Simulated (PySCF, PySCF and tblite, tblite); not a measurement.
# C6H10F2: a path driven as ring inversion, and NMR exchange, part 2 of 3

PySCF and tblite. Atoms count from 0. The steps go on from the part before.

### Step 13. Shieldings, saddle of leg 3: BP86/pcSseg-1

The job: settings as JSON, then the geometry in Å.

```
{"job": {"kind": "nmr", "xc": "BP86", "basis": "pcSseg-1", "pop": false}, "charge": 0, "multiplicity": 1}
F      2.305888    -0.494628     1.148205
C      1.367754    -0.392974     0.149599
F      2.059546    -0.797465    -0.968968
C      1.015494     1.090977    -0.023996
C     -0.468862     1.426770    -0.214841
C     -1.270271     0.222932    -0.690992
C     -1.162244    -0.865447     0.368335
C      0.259558    -1.420318     0.413785
H      1.586787     1.433448    -0.889263
H      1.405754     1.617059     0.848662
H     -0.892844     1.766288     0.732609
H     -0.558005     2.248602    -0.926142
H     -0.880414    -0.141448    -1.643205
H     -2.312822     0.509272    -0.835143
H     -1.432806    -0.442696     1.338182
H     -1.852000    -1.683872     0.158753
H      0.371877    -2.194761    -0.348288
H      0.457611    -1.881737     1.382708
```

Output:

```text
coarse grid: 14888 points
cycle   1  E = -434.0738348301  dE =  7.567e-01  |g| = 8.592e-01  |ddm| = 3.715e+00
cycle   2  E = -433.8182344649  dE =  2.556e-01  |g| = 1.488e+00  |ddm| = 1.591e+00
cycle   3  E = -434.2167604602  dE = -3.985e-01  |g| = 1.282e-01  |ddm| = 1.003e+00
cycle   4  E = -434.2195348396  dE = -2.774e-03  |g| = 6.418e-02  |ddm| = 1.334e-01
cycle   5  E = -434.2203782907  dE = -8.435e-04  |g| = 1.107e-02  |ddm| = 5.856e-02
cycle   6  E = -434.2204028095  dE = -2.452e-05  |g| = 3.989e-03  |ddm| = 1.364e-02
cycle   7  E = -434.2204058342  dE = -3.025e-06  |g| = 7.477e-04  |ddm| = 3.938e-03
final grid: 144176 points
cycle   8  E = -434.3051103231  dE = -9.468e-05  |g| = 6.071e-03  |ddm| = 4.168e-02
cycle   9  E = -434.3050948962  dE =  1.543e-05  |g| = 9.923e-03  |ddm| = 1.339e-02
cycle  10  E = -434.3051195385  dE = -2.464e-05  |g| = 1.288e-03  |ddm| = 8.527e-03
cycle  11  E = -434.3051197637  dE = -2.251e-07  |g| = 4.276e-04  |ddm| = 1.245e-03
cycle  12  E = -434.3051197891  dE = -2.538e-08  |g| = 7.358e-05  |ddm| = 3.047e-04
cycle  13  E = -434.3051197901  dE = -1.019e-09  |g| = 2.970e-05  |ddm| = 8.677e-05
cycle  14  E = -434.3051197903  dE = -1.880e-10  |g| = 5.384e-06  |ddm| = 3.103e-05
converged SCF energy = -434.3051197903

GIAO shielding tensors (ppm)
atom      isotropic    diamagn.    paramagn.     s11        s22        s33       span
  0 F      233.383     473.322    -239.939    141.913    249.916    308.320    166.407
  1 C       49.303     242.150    -192.847     35.801     40.982     71.125     35.324
  2 F      217.465     474.711    -257.246    143.981    201.953    306.459    162.478
  3 C      142.214     248.414    -106.200    127.229    128.575    170.839     43.610
  4 C      155.010     247.711     -92.701    146.260    152.513    166.258     19.997
  5 C      156.412     248.682     -92.270    151.856    156.202    161.179      9.323
  6 C      153.915     248.131     -94.216    142.161    153.986    165.598     23.437
  7 C      139.295     248.852    -109.557    123.913    128.227    165.745     41.832
  8 H       29.107      29.676      -0.569     24.541     29.549     33.232      8.692
  9 H       29.128      29.809      -0.681     24.632     29.402     33.349      8.718
 10 H       30.199      30.905      -0.706     26.024     28.639     35.935      9.912
 11 H       29.715      29.518       0.197     24.863     27.881     36.400     11.537
 12 H       30.493      31.349      -0.856     27.749     28.087     35.645      7.896
 13 H       30.038      29.730       0.308     25.413     27.809     36.893     11.480
 14 H       30.330      31.204      -0.874     26.734     28.483     35.773      9.039
 15 H       29.761      29.552       0.210     25.064     27.713     36.506     11.442
 16 H       29.178      30.070      -0.891     24.821     29.526     33.189      8.368
 17 H       29.045      29.586      -0.541     24.835     29.019     33.280      8.445
```

Run time: 68 s. Hardware: 1 thread of Arm Neoverse N1, shared host; peak memory 0.76 GiB.

Key values: HOMO -7.29 eV, LUMO 0.45 eV; dipole 2.49 D.

The fields below are evaluated on a grid from the run's orbitals.

Frontier orbitals at BP86/pcSseg-1, with the share of their density that lies nearest to each atom:

```tsv
orbital	energy (eV)	lies on
HOMO	-7.29	F0 15 %; C1 14 %; F2 11 %
LUMO	0.45	5 H atoms about 10 % each; H8, H9, H12 about 6 % each
```

ELF in a plane through or near 6 of the atoms.

Ten even steps from '0' (0.00) to '9' (1.00):
```
0000000000000000000000000000
0000000000000000000000000000
0000000000000000000000000000
0000000026997000000000000000
0000000069999200000000000000
0000000059999313442100000000
0000000015998555674200000000
0000056412643782533100000000
0000499976897665584100000000
0001699995264006853323310000
0000389976775005661434420000
0000000025656767984223310000
0000000046515841361001100000
0000002799975556751000000000
0000003899972258851000000000
0000000489820024520000000000
0000000023200001100000000000
0000000000000000000000000000
0000000000000000000000000000
0000000000000000000000000000
```
The map spans 10.2 Å across and 9.8 Å up, centred on the molecule. Atoms in the plane (x, y in Å): C1 (1.4, -0.2), C3 (0.5, -1.4), C7 (0.8, 1.2), H11 (-1.5, -2.0), H13 (-2.5, 0.3), H15 (-1.0, 2.3).

log10 of the density (e/Å³) in the same plane.

Ten even steps from '0' (-4.0) to '9' (1.8):
```
0000000000000000000000000000
0000000000010000000000000000
0000000011222111111000000000
0000001123444332222211000000
0000001234555444443321000000
0000012345676555555432100000
0000123345676666665533100000
0001234455677678976543210000
0012345666776667776544321000
0012346677766556677665532000
0012345666766556797666543100
0001234456776667776655532000
0000123456777778765544431000
0000123466766667764433210000
0000023456655566654322100000
0000012344444444443211000000
0000001233332333332210000000
0000000011111112211000000000
0000000000000000000000000000
0000000000000000000000000000
```
The map spans 10.2 Å across and 9.8 Å up, centred on the molecule. Atoms in the plane (x, y in Å): C1 (1.4, -0.2), C3 (0.5, -1.4), C7 (0.8, 1.2), H11 (-1.5, -2.0), H13 (-2.5, 0.3), H15 (-1.0, 2.3).

On the surface of density 0.002 e/bohr³ the electrostatic potential runs from -1.08 V near F0 to 0.72 V near H14.

### Step 14. Single-point energy, saddle of leg 1: BP86/pcSseg-1

The job: settings as JSON, then the geometry in Å.

```
{"job": {"kind": "sp", "xc": "BP86", "basis": "pcSseg-1", "pop": false}, "charge": 0, "multiplicity": 1}
F      1.686744    -0.037165     1.721867
C      1.356564    -0.218737     0.398442
F      2.548446    -0.599086    -0.169285
C      0.954944     1.145491    -0.176941
C     -0.477606     1.233566    -0.698706
C     -1.404755     0.378046     0.153884
C     -1.056831    -1.083774    -0.091573
C      0.387099    -1.405766     0.312536
H      1.664151     1.394497    -0.968144
H      1.093665     1.870026     0.628649
H     -0.791450     2.278073    -0.688495
H     -0.524237     0.882662    -1.731824
H     -2.445020     0.559402    -0.119320
H     -1.279364     0.627065     1.209226
H     -1.733744    -1.734682     0.462970
H     -1.196556    -1.294738    -1.154012
H      0.818165    -2.122016    -0.388814
H      0.399786    -1.872864     1.299538
```

Output:

```text
coarse grid: 14888 points
cycle   1  E = -434.0731946776  dE =  7.572e-01  |g| = 8.592e-01  |ddm| = 3.715e+00
cycle   2  E = -433.8175212164  dE =  2.557e-01  |g| = 1.488e+00  |ddm| = 1.590e+00
cycle   3  E = -434.2160440866  dE = -3.985e-01  |g| = 1.283e-01  |ddm| = 1.003e+00
cycle   4  E = -434.2188290318  dE = -2.785e-03  |g| = 6.421e-02  |ddm| = 1.335e-01
cycle   5  E = -434.2196740740  dE = -8.450e-04  |g| = 1.106e-02  |ddm| = 5.856e-02
cycle   6  E = -434.2196986634  dE = -2.459e-05  |g| = 3.992e-03  |ddm| = 1.363e-02
cycle   7  E = -434.2197017243  dE = -3.061e-06  |g| = 7.496e-04  |ddm| = 3.941e-03
final grid: 144176 points
cycle   8  E = -434.3051056012  dE = -9.737e-05  |g| = 5.777e-03  |ddm| = 4.285e-02
cycle   9  E = -434.3050923764  dE =  1.322e-05  |g| = 9.149e-03  |ddm| = 1.263e-02
cycle  10  E = -434.3051135439  dE = -2.117e-05  |g| = 1.279e-03  |ddm| = 8.017e-03
cycle  11  E = -434.3051137501  dE = -2.062e-07  |g| = 4.501e-04  |ddm| = 1.266e-03
cycle  12  E = -434.3051137778  dE = -2.771e-08  |g| = 7.250e-05  |ddm| = 3.097e-04
cycle  13  E = -434.3051137788  dE = -9.753e-10  |g| = 2.993e-05  |ddm| = 8.447e-05
converged SCF energy = -434.3051137788
```

Run time: 38 s. Hardware: 1 thread of Arm Neoverse N1, shared host; peak memory 0.54 GiB.

In short: HOMO -7.29 eV, LUMO 0.45 eV; dipole 2.49 D.

Single-point energy, minimum 1: BP86/pcSseg-1:

The job: settings as JSON, then the geometry in Å.

```
{"job": {"kind": "sp", "xc": "BP86", "basis": "pcSseg-1", "pop": false}, "charge": 0, "multiplicity": 1}
F      2.004583    -0.509079     1.494031
C      1.410289    -0.289785     0.278654
F      2.439720    -0.403659    -0.618913
C      0.836447     1.123662     0.237678
C     -0.317496     1.188247    -0.756864
C     -1.486153     0.304766    -0.299545
C     -0.999120    -0.914240     0.494997
C      0.369675    -1.371527     0.003213
H      1.633767     1.814772    -0.039766
H      0.493362     1.382200     1.240287
H     -0.650722     2.220555    -0.865459
H      0.046051     0.857546    -1.731537
H     -2.045795    -0.024344    -1.176258
H     -2.168282     0.884786     0.323580
H     -0.922464    -0.667845     1.555629
H     -1.715002    -1.730890     0.400119
H      0.347621    -1.557914    -1.071304
H      0.681330    -2.289568     0.503502
```

Output:

```text
coarse grid: 14888 points
cycle   1  E = -434.0853117303  dE =  7.623e-01  |g| = 8.468e-01  |ddm| = 3.748e+00
cycle   2  E = -433.8477444707  dE =  2.376e-01  |g| = 1.444e+00  |ddm| = 1.559e+00
cycle   3  E = -434.2247153435  dE = -3.770e-01  |g| = 1.201e-01  |ddm| = 9.780e-01
cycle   4  E = -434.2270778090  dE = -2.362e-03  |g| = 6.126e-02  |ddm| = 1.242e-01
cycle   5  E = -434.2278439330  dE = -7.661e-04  |g| = 1.083e-02  |ddm| = 5.659e-02
cycle   6  E = -434.2278671483  dE = -2.322e-05  |g| = 3.984e-03  |ddm| = 1.422e-02
cycle   7  E = -434.2278702675  dE = -3.119e-06  |g| = 7.020e-04  |ddm| = 4.046e-03
final grid: 144176 points
cycle   8  E = -434.3122134046  dE = -1.004e-04  |g| = 6.397e-03  |ddm| = 4.550e-02
cycle   9  E = -434.3121939316  dE =  1.947e-05  |g| = 1.093e-02  |ddm| = 1.397e-02
cycle  10  E = -434.3122232718  dE = -2.934e-05  |g| = 1.337e-03  |ddm| = 9.035e-03
cycle  11  E = -434.3122235396  dE = -2.678e-07  |g| = 4.216e-04  |ddm| = 1.316e-03
cycle  12  E = -434.3122236112  dE = -7.158e-08  |g| = 7.110e-05  |ddm| = 3.085e-04
cycle  13  E = -434.3122236177  dE = -6.499e-09  |g| = 2.859e-05  |ddm| = 8.770e-05
cycle  14  E = -434.3122236179  dE = -1.738e-10  |g| = 5.356e-06  |ddm| = 2.980e-05
converged SCF energy = -434.3122236179
```

Run time: 41 s. Hardware: 1 thread of Arm Neoverse N1, shared host; peak memory 0.54 GiB.

In short: HOMO -7.30 eV, LUMO 0.47 eV; dipole 2.47 D.

### Step 15. Single-point energy, saddle of leg 2: BP86/pcSseg-1

The job: settings as JSON, then the geometry in Å.

```
{"job": {"kind": "sp", "xc": "BP86", "basis": "pcSseg-1", "pop": false}, "charge": 0, "multiplicity": 1}
F      2.436140    -0.571386     0.954765
C      1.395302    -0.336725     0.092306
F      1.973301    -0.416427    -1.147437
C      0.865938     1.071150     0.316073
C     -0.337767     1.346693    -0.585074
C     -1.386757     0.219194    -0.533508
C     -1.047699    -0.832430     0.519828
C      0.331351    -1.425862     0.245023
H      1.667820     1.780204     0.103212
H      0.602697     1.163437     1.370044
H     -0.781469     2.294902    -0.280269
H      0.017962     1.466530    -1.609051
H     -1.439148    -0.274486    -1.505330
H     -2.373391     0.633992    -0.324986
H     -1.075251    -0.389833     1.516638
H     -1.790421    -1.631056     0.494198
H      0.308357    -2.004811    -0.680267
H      0.633035    -2.093085     1.053833
```

Output:

```text
coarse grid: 14888 points
cycle   1  E = -434.0837135062  dE =  7.583e-01  |g| = 8.466e-01  |ddm| = 3.767e+00
cycle   2  E = -433.8464776484  dE =  2.372e-01  |g| = 1.444e+00  |ddm| = 1.573e+00
cycle   3  E = -434.2230969511  dE = -3.766e-01  |g| = 1.229e-01  |ddm| = 9.870e-01
cycle   4  E = -434.2255865807  dE = -2.490e-03  |g| = 6.196e-02  |ddm| = 1.274e-01
cycle   5  E = -434.2263610880  dE = -7.745e-04  |g| = 1.058e-02  |ddm| = 5.588e-02
cycle   6  E = -434.2263832477  dE = -2.216e-05  |g| = 3.854e-03  |ddm| = 1.351e-02
cycle   7  E = -434.2263861842  dE = -2.937e-06  |g| = 7.119e-04  |ddm| = 3.892e-03
final grid: 144176 points
cycle   8  E = -434.3109980282  dE = -1.029e-04  |g| = 6.806e-03  |ddm| = 4.739e-02
cycle   9  E = -434.3109771183  dE =  2.091e-05  |g| = 1.152e-02  |ddm| = 1.489e-02
cycle  10  E = -434.3110094388  dE = -3.232e-05  |g| = 1.411e-03  |ddm| = 9.599e-03
cycle  11  E = -434.3110097181  dE = -2.793e-07  |g| = 4.181e-04  |ddm| = 1.353e-03
cycle  12  E = -434.3110097436  dE = -2.551e-08  |g| = 7.423e-05  |ddm| = 3.143e-04
cycle  13  E = -434.3110097446  dE = -9.966e-10  |g| = 3.086e-05  |ddm| = 8.802e-05
converged SCF energy = -434.3110097446
```

Run time: 38 s. Hardware: 1 thread of Arm Neoverse N1, shared host; peak memory 0.54 GiB.

This run: HOMO -7.28 eV, LUMO 0.41 eV; dipole 2.47 D.

Single-point energy, minimum 2: BP86/pcSseg-1:

The job: settings as JSON, then the geometry in Å.

```
{"job": {"kind": "sp", "xc": "BP86", "basis": "pcSseg-1", "pop": false}, "charge": 0, "multiplicity": 1}
F      2.534128    -0.635278     0.618608
C      1.341695    -0.373895    -0.006533
F      1.636650    -0.493632    -1.338264
C      0.910241     1.051406     0.299677
C     -0.376646     1.410249    -0.454682
C     -1.282491     0.188253    -0.655648
C     -1.097097    -0.811542     0.481256
C      0.304622    -1.420167     0.401424
H      1.720426     1.728663     0.025970
H      0.765608     1.115110     1.378802
H     -0.903971     2.179386     0.111331
H     -0.123456     1.831112    -1.427983
H     -1.031572    -0.305211    -1.596395
H     -2.323349     0.507647    -0.714957
H     -1.238622    -0.306527     1.438418
H     -1.838968    -1.607716     0.413297
H      0.329505    -2.221592    -0.339305
H      0.603859    -1.839263     1.363021
```

Output:

```text
coarse grid: 14888 points
cycle   1  E = -434.0838813053  dE =  7.614e-01  |g| = 8.432e-01  |ddm| = 3.759e+00
cycle   2  E = -433.8488470997  dE =  2.350e-01  |g| = 1.436e+00  |ddm| = 1.578e+00
cycle   3  E = -434.2224731489  dE = -3.736e-01  |g| = 1.230e-01  |ddm| = 9.934e-01
cycle   4  E = -434.2249370728  dE = -2.464e-03  |g| = 6.222e-02  |ddm| = 1.279e-01
cycle   5  E = -434.2257077436  dE = -7.707e-04  |g| = 1.034e-02  |ddm| = 5.582e-02
cycle   6  E = -434.2257286833  dE = -2.094e-05  |g| = 3.680e-03  |ddm| = 1.292e-02
cycle   7  E = -434.2257313541  dE = -2.671e-06  |g| = 7.291e-04  |ddm| = 3.689e-03
final grid: 144176 points
cycle   8  E = -434.3116458486  dE = -1.087e-04  |g| = 6.853e-03  |ddm| = 4.670e-02
cycle   9  E = -434.3116233781  dE =  2.247e-05  |g| = 1.202e-02  |ddm| = 1.493e-02
cycle  10  E = -434.3116570658  dE = -3.369e-05  |g| = 1.334e-03  |ddm| = 9.693e-03
cycle  11  E = -434.3116572923  dE = -2.265e-07  |g| = 4.712e-04  |ddm| = 1.358e-03
cycle  12  E = -434.3116573519  dE = -5.956e-08  |g| = 7.115e-05  |ddm| = 3.459e-04
cycle  13  E = -434.3116573528  dE = -9.512e-10  |g| = 2.923e-05  |ddm| = 9.272e-05
converged SCF energy = -434.3116573528
```

Run time: 38 s. Hardware: 1 thread of Arm Neoverse N1, shared host; peak memory 0.54 GiB.

In short: HOMO -7.26 eV, LUMO 0.41 eV; dipole 2.41 D.

### Step 16. Barriers, rates and exchange

The job: settings as JSON, then the geometry in Å.

```
{"job": {"smiles": "FC1(F)CCCCC1", "charge": 0, "mult": 1, "motion": "ring", "what": "6-membered ring", "atoms": [1, 3, 4, 5, 6, 7], "ring": [1, 3, 4, 5, 6, 7], "study": "path", "level": {"kind": "nmr", "xc": "BP86", "basis": "pcSseg-1"}, "fields": [60, 90, 600], "first": 3, "seed": 159, "kind": "path"}, "charge": 0, "multiplicity": 1}
F      2.524626    -0.482814     0.849005
C      1.378945    -0.340516     0.108395
F      1.748276    -0.712081    -1.155886
C      0.945910     1.118610     0.113333
C     -0.371455     1.281581    -0.640921
C     -1.444690     0.370985    -0.051250
C     -0.996957    -1.085854    -0.127388
C      0.310188    -1.287520     0.635118
H      1.734290     1.717412    -0.346327
H      0.836944     1.429523     1.153770
H     -0.688957     2.323996    -0.591178
H     -0.215190     1.024599    -1.690571
H     -2.378338     0.498288    -0.601059
H     -1.626888     0.645212     0.990442
H     -1.762889    -1.740719     0.290164
H     -0.846412    -1.364025    -1.172414
H      0.669243    -2.312659     0.527630
H      0.174595    -1.077700     1.697481
```

Output:

```text
stationary points (kcal/mol above the start)
  n  kind          group   xTB      DFT    lowest mode
  0  minimum      Cs       0.00     0.00     118.4
  1  saddle       C1       7.47    10.36    -102.5
  2  intermediate C2       3.81     5.60      61.7
  3  saddle       C1       4.88     6.42     -62.9
  4  intermediate C1       4.54     5.93      79.1
  5  saddle       C1       7.47    10.35    -103.6
  6  minimum      Cs       0.00     0.00     117.9

GFN2-xTB energies: T/K, barrier G, reaction G (kcal/mol), k forward, k back (1/s)
 150.00     7.29    -0.00        149        149
 200.00     7.32    -0.00   8.24e+04   8.22e+04
 250.00     7.39    -0.00    3.6e+06   3.59e+06
 298.15     7.47    -0.00   4.09e+07   4.08e+07
 350.00     7.59    -0.00   2.62e+08   2.61e+08
 400.00     7.72    -0.00   9.88e+08   9.84e+08
 500.00     8.02    -0.00    6.2e+09   6.18e+09

BP86/pcSseg-1 + D3(BJ) energies: T/K, barrier G, reaction G (kcal/mol), k forward, k back (1/s)
 150.00    10.18    -0.00    0.00929    0.00926
 200.00    10.21    -0.00       57.8       57.6
 250.00    10.28    -0.00   1.08e+04   1.08e+04
 298.15    10.36    -0.00   3.16e+05   3.15e+05
 350.00    10.48    -0.00   4.19e+06   4.18e+06
 400.00    10.60    -0.00   2.67e+07   2.66e+07
 500.00    10.91    -0.00   3.52e+08   3.51e+08
```

Barriers by level (kcal/mol; entropies in cal/(mol K)). 

```tsv
level	ΔE‡	with zero-point	ΔH‡	ΔS‡	ΔG‡ (298 K)	ΔE of reaction	k at 298 K (1/s)	effective ΔG‡
GFN2-xTB	7.47	7.36	7.06	-1.4	7.47	0.00	4.1e+07	7.07
BP86/pcSseg-1 + D3(BJ)	10.36	10.25	9.95	-1.4	10.36	0.00	3.2e+05	9.95
```

Sites that the driver pairs across this motion, and where their lines would merge (no couplings; faster rotations or exchange between molecules can average them sooner):

```tsv
nucleus	sites: shielding (ppm)	proton frequency (MHz)	spread (Hz)	coalescence (K)	lines at 298 K
$^{19}$F	F0: 264.3; F2: 284.9	60	1161	234	1
$^{19}$F	F0: 264.3; F2: 284.9	90	1742	238	1
$^{19}$F	F0: 264.3; F2: 284.9	600	11612	261	1
$^{1}$H	H12: 29.92; H13: 30.61	60	42	204	1
$^{1}$H	H12: 29.92; H13: 30.61	90	63	207	1
$^{1}$H	H12: 29.92; H13: 30.61	600	418	224	1
$^{1}$H	H8, H16: 29.45; H9, H17: 30.07	60	37	203	1
$^{1}$H	H8, H16: 29.45; H9, H17: 30.07	90	56	206	1
$^{1}$H	H8, H16: 29.45; H9, H17: 30.07	600	370	223	1
$^{1}$H	H10, H14: 29.86; H11, H15: 30.05	60	11	193	1
$^{1}$H	H10, H14: 29.86; H11, H15: 30.05	90	16	196	1
$^{1}$H	H10, H14: 29.86; H11, H15: 30.05	600	108	212	1
```

(Continued in part 3 of 3.)
